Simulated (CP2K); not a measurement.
# C2H8BN (SMILES C=C[BH2-][NH3+]): IPEA1-xTB

Aim: the vertical ionisation energy of C2H8BN at IPEA1-xTB, from 2 runs. The job is set up through an ASE script.

Program for the calculation: CP2K 2026.2.

5 further runs of the same task are left out: 5 set aside as unsound or not needed.

## (1) The system as given

C2H8BN has 12 atoms, charge 0, and is taken as a singlet. SMILES: `C=C[BH2-][NH3+]`. The shape is that of a GFN2-xTB optimisation. This is one conformer, not always the lowest.

Bond lengths: C1–C2 1.323 Å, C2–B3 1.598 Å, B3–N4 1.660 Å, C1–H5 1.082 Å, C1–H6 1.079 Å, C2–H7 1.093 Å, B3–H8 1.193 Å, B3–H9 1.192 Å, N4–H10 1.013 Å, N4–H11 1.014 Å, N4–H12 1.014 Å. Some angles: C1–C2–B3 126.3°, C2–B3–N4 105.2°, C1–C2–H7 116.0°, B3–C2–H7 117.7°, C2–C1–H5 123.5°, C2–C1–H6 120.9°, C2–B3–H8 113.5°, C2–B3–H9 113.6°, N4–B3–H8 105.2°, N4–B3–H9 105.2°.

## (2) Energy and forces at IPEA1-xTB

Input file calc.py:

```python
import numpy as np
from ase import Atoms
from ase.calculators.cp2k import CP2K

atoms = Atoms(['C', 'C', 'B', 'N', 'H', 'H', 'H', 'H', 'H', 'H', 'H', 'H'],
              positions=[(-1.799750, 0.924610, 0.690840),
                         (-0.630300, 0.663380, 0.129060),
                         (0.136720, -0.738560, 0.148070),
                         (1.548410, -0.473120, -0.683840),
                         (-2.279670, 1.893140, 0.648030),
                         (-2.338860, 0.161660, 1.229810),
                         (-0.154510, 1.495260, -0.396910),
                         (-0.426850, -1.597560, -0.458300),
                         (0.475780, -1.082810, 1.237860),
                         (2.088370, -1.329910, -0.717190),
                         (2.069160, 0.253640, -0.205680),
                         (1.311520, -0.169740, -1.621740)])
atoms.set_cell([12.4, 11.5, 10.9])
atoms.center()
template = """
&FORCE_EVAL
 METHOD QS
 &DFT
  &QS
   METHOD XTB
   EPS_DEFAULT 1.0E-10
   &XTB
    GFN_TYPE TBLITE
    &TBLITE
     METHOD IPEA1
    &END TBLITE
    CHECK_ATOMIC_CHARGES F
   &END XTB
  &END QS
  # cluster boundary conditions
  &POISSON
   PERIODIC NONE
   POISSON_SOLVER ANALYTIC
  &END POISSON
  # self-consistent field
  &SCF
   SCF_GUESS ATOMIC
   EPS_SCF 1.0E-07
   MAX_SCF 150
   ADDED_MOS 4
   &DIAGONALIZATION
    ALGORITHM STANDARD
   &END DIAGONALIZATION
   &MIXING
    METHOD DIRECT_P_MIXING
    ALPHA 0.4
   &END MIXING
   &SMEAR ON
    METHOD FERMI_DIRAC
    ELECTRONIC_TEMPERATURE [K] 300
   &END SMEAR
  &END SCF
  # extra output
  &PRINT
   &MOMENTS
    PERIODIC F
    REFERENCE COM
    MAX_MOMENT 1
   &END MOMENTS
   &MO ON
    ENERGIES T
    OCCUPATION_NUMBERS T
    NDIGITS 6
    &EACH
     QS_SCF 0
    &END EACH
    ADD_LAST NUMERIC
   &END MO
   &HIRSHFELD OFF
   &END HIRSHFELD
  &END PRINT
 &END DFT
 &SUBSYS
 &END SUBSYS
&END FORCE_EVAL
"""
cp2k = CP2K(command="cp2k.psmp -s", label="run", inp=template, basis_set=None, basis_set_file=None, potential_file=None, pseudo_potential=None, xc=None, cutoff=None, max_scf=None, charge=None, uks=False,
            force_eval_method=None, print_level="LOW", poisson_solver=None, stress_tensor=False)
atoms.calc = cp2k
print("E / eV:", round(atoms.get_potential_energy(), 6))
forces = atoms.get_forces()
print(np.array2string(forces, precision=5, suppress_small=True))
print("largest force / (eV/A): %.4f" % np.linalg.norm(forces, axis=1).max())
```

Started as:

```bash
OMP_NUM_THREADS=1 python calc.py
```

Log:

```text
E / eV: -401.390625
[[-0.24463  0.03161  0.12587]
 [ 0.09171  0.29567 -0.14031]
 [ 0.94294  0.03108 -0.53075]
 [-1.43722 -0.32695  0.85871]
 [-0.09678  0.08343  0.02757]
 [-0.29901 -0.03969  0.17644]
 [ 0.09399  0.14304 -0.10026]
 [-0.15738 -0.24961 -0.13432]
 [ 0.07165 -0.12649  0.31695]
 [ 0.34194  0.06831 -0.19922]
 [ 0.34073  0.0411  -0.20255]
 [ 0.35206  0.04849 -0.19813]]
largest force / (eV/A): 1.7058
```

run.out:

```text
CP2K| version string:                                       CP2K version 2026.2
 CP2K| Input file name                                                   run.inp

 GLOBAL| Basis set file name                                           BASIS_SET
 GLOBAL| Potential file name                                           POTENTIAL
 GLOBAL| Coordinate file name                                      __STD_INPUT__
 GLOBAL| Method name                                                        CP2K
 GLOBAL| Project name                                                        run
 GLOBAL| Run type                                                   ENERGY_FORCE
 GLOBAL| FFT library                                                       FFTW3
 GLOBAL| Diagonalization library                                       ScaLAPACK
 GLOBAL| Global print level                                                  LOW
 GLOBAL| Total number of message passing processes                             1
 GLOBAL| Number of threads for this process                                    1
 GLOBAL| CPU model name                                                  UNKNOWN

 GENERATE|  Preliminary Number of Bonds generated:                             0
 GENERATE|  Achieved consistency in connectivity generation.

[... 3 lines left out ...]
 *** WARNING in qs_kind_types.F:2330 :: Information provided in the input ***
[... 5 lines left out ...]
 *** WARNING in qs_kind_types.F:2330 :: Information provided in the input ***
[... 75 lines left out ...]
  *** SCF run converged in    13 steps ***
[... 2 lines left out ...]
  Repulsive potential energy:                                   0.28519572556431
[... 1 line left out ...]
  Self-consistent dispersion energy:                            0.00000000000000
[... 2 lines left out ...]
  Electronic entropic energy:                                  -0.00000000000000
[... 2 lines left out ...]
  Total energy:                                               -14.75083469367073
[... 2 lines left out ...]
 TB_DIPOLE| Dipole type                                             non-periodic
[... 1 line left out ...]
 TB_DIPOLE| Moment [a.u.]           1.62048162       0.19709218      -0.92406678
[... 1 line left out ...]
 TB_DIPOLE| Derivative [a.u.]       0.00000000       0.00000000       0.00000000
[... 39 lines left out ...]
 -------------------------------------------------------------------------------
```

Wall time 1.5 s (1 thread of Arm Neoverse N1, shared host); peak memory 0.14 GiB.

## (3) The doublet cation

Input file cp2k_ase.py:

```python
import numpy as np
from ase import Atoms
from ase.calculators.cp2k import CP2K

atoms = Atoms(['C', 'C', 'B', 'N', 'H', 'H', 'H', 'H', 'H', 'H', 'H', 'H'],
              positions=[(-1.799750, 0.924610, 0.690840),
                         (-0.630300, 0.663380, 0.129060),
                         (0.136720, -0.738560, 0.148070),
                         (1.548410, -0.473120, -0.683840),
                         (-2.279670, 1.893140, 0.648030),
                         (-2.338860, 0.161660, 1.229810),
                         (-0.154510, 1.495260, -0.396910),
                         (-0.426850, -1.597560, -0.458300),
                         (0.475780, -1.082810, 1.237860),
                         (2.088370, -1.329910, -0.717190),
                         (2.069160, 0.253640, -0.205680),
                         (1.311520, -0.169740, -1.621740)])
atoms.set_cell([12.4, 11.5, 10.9])
atoms.center()
template = """
&FORCE_EVAL
 METHOD QS
 &DFT
  CHARGE 1
  MULTIPLICITY 2
  LSD T
  &QS
   METHOD XTB
   EPS_DEFAULT 1.0E-10
   &XTB
    GFN_TYPE TBLITE
    &TBLITE
     METHOD IPEA1
    &END TBLITE
    CHECK_ATOMIC_CHARGES F
   &END XTB
  &END QS
  &POISSON
   PERIODIC NONE
   POISSON_SOLVER ANALYTIC
  &END POISSON
  &SCF
   SCF_GUESS ATOMIC
   EPS_SCF 1.0E-07
   MAX_SCF 150
   ADDED_MOS 2
   &DIAGONALIZATION
    ALGORITHM STANDARD
   &END DIAGONALIZATION
   &MIXING
    METHOD DIRECT_P_MIXING
    ALPHA 0.4
   &END MIXING
  &END SCF
  &PRINT
   &MOMENTS
    PERIODIC F
    REFERENCE COM
    MAX_MOMENT 1
   &END MOMENTS
   &MO ON
    ENERGIES T
    OCCUPATION_NUMBERS T
    NDIGITS 6
    &EACH
     QS_SCF 0
    &END EACH
    ADD_LAST NUMERIC
   &END MO
   &HIRSHFELD OFF
   &END HIRSHFELD
  &END PRINT
 &END DFT
 &SUBSYS
 &END SUBSYS
&END FORCE_EVAL
"""
cp2k = CP2K(command="cp2k.psmp -s", label="job", inp=template, basis_set=None, basis_set_file=None, potential_file=None, pseudo_potential=None, xc=None, cutoff=None, max_scf=None, charge=None, uks=False,
            force_eval_method=None, print_level="LOW", poisson_solver=None, stress_tensor=False)
atoms.calc = cp2k
e = atoms.get_potential_energy()
f = atoms.get_forces()
print(f"energy = {e:.6f} eV")
print("forces (eV/angstrom):")
for s, v in zip(atoms.get_chemical_symbols(), f):
    print(f"{s:2s} {v[0]:10.5f} {v[1]:10.5f} {v[2]:10.5f}")
```

Started as:

```bash
OMP_NUM_THREADS=1 python cp2k_ase.py
```

Log:

```text
energy = -387.474953 eV
forces (eV/angstrom):
C    -3.25998    0.62520    1.58959
C     3.53894   -1.26662   -1.56668
B     1.26368    1.66253   -1.17454
N    -1.92968   -0.42386    1.14079
H    -0.04727    0.04839    0.01284
H    -0.24814   -0.05821    0.15705
H    -0.01893    0.02806    0.00975
H    -0.34110   -0.37798    0.23083
H    -0.28654   -0.35930    0.34628
H     0.45411   -0.04659   -0.22463
H     0.47524    0.10508   -0.17777
H     0.39968    0.06331   -0.34352
```

job.out:

```text
CP2K| version string:                                       CP2K version 2026.2
 CP2K| Input file name                                                   job.inp

 GLOBAL| Basis set file name                                           BASIS_SET
 GLOBAL| Potential file name                                           POTENTIAL
 GLOBAL| Coordinate file name                                      __STD_INPUT__
 GLOBAL| Method name                                                        CP2K
 GLOBAL| Project name                                                        job
 GLOBAL| Run type                                                   ENERGY_FORCE
 GLOBAL| FFT library                                                       FFTW3
 GLOBAL| Diagonalization library                                       ScaLAPACK
 GLOBAL| Global print level                                                  LOW
 GLOBAL| Total number of message passing processes                             1
 GLOBAL| Number of threads for this process                                    1
 GLOBAL| CPU model name                                                  UNKNOWN

 GENERATE|  Preliminary Number of Bonds generated:                             0
 GENERATE|  Achieved consistency in connectivity generation.

[... 3 lines left out ...]
 *** WARNING in qs_kind_types.F:2330 :: Information provided in the input ***
[... 5 lines left out ...]
 *** WARNING in qs_kind_types.F:2330 :: Information provided in the input ***
[... 88 lines left out ...]
  *** SCF run converged in    18 steps ***
[... 2 lines left out ...]
  Repulsive potential energy:                                   0.28519572556431
[... 1 line left out ...]
  Self-consistent dispersion energy:                            0.00000000000000
[... 2 lines left out ...]
  Electronic entropic energy:                                  -0.00000424535014
[... 2 lines left out ...]
  Total energy:                                               -14.23944313470725
[... 2 lines left out ...]
 TB_DIPOLE| Dipole type                                             non-periodic
[... 1 line left out ...]
 TB_DIPOLE| Moment [a.u.]           0.74332412       0.19151192      -0.45552710
[... 1 line left out ...]
 TB_DIPOLE| Derivative [a.u.]       0.00000000       0.00000000       0.00000000
[... 49 lines left out ...]
 -------------------------------------------------------------------------------
```

Run time: 1.5 s. Hardware: 1 thread of Arm Neoverse N1, shared host; peak memory 0.14 GiB.

## (4) Outcome

At IPEA1-xTB:

| quantity | value |
| --- | --- |
| singlet C2H8BN: total energy | -14.75083 Eh |
| singlet C2H8BN: dipole moment (from atomic charges alone) | 4.77 D |
| singlet C2H8BN: HOMO energy | -11.01 eV |
| singlet C2H8BN: LUMO energy | -7.71 eV |
| singlet C2H8BN: HOMO–LUMO gap | 3.30 eV |
| doublet cation: total energy | -14.23944 Eh |
| doublet cation: HOMO energy (highest over α and β) | -17.11 eV |
| doublet cation: LUMO energy (lowest over α and β) | -16.68 eV |
| vertical ionisation energy (to the doublet cation) | 13.916 eV |

In words: Removing an electron at fixed nuclei costs 13.92 eV (321 kcal/mol). No empirical shift is applied, and without it xTB methods put this difference several eV too high. The dipole (singlet C2H8BN) comes from point charges on the atoms alone, without atomic dipoles, so it is partial.
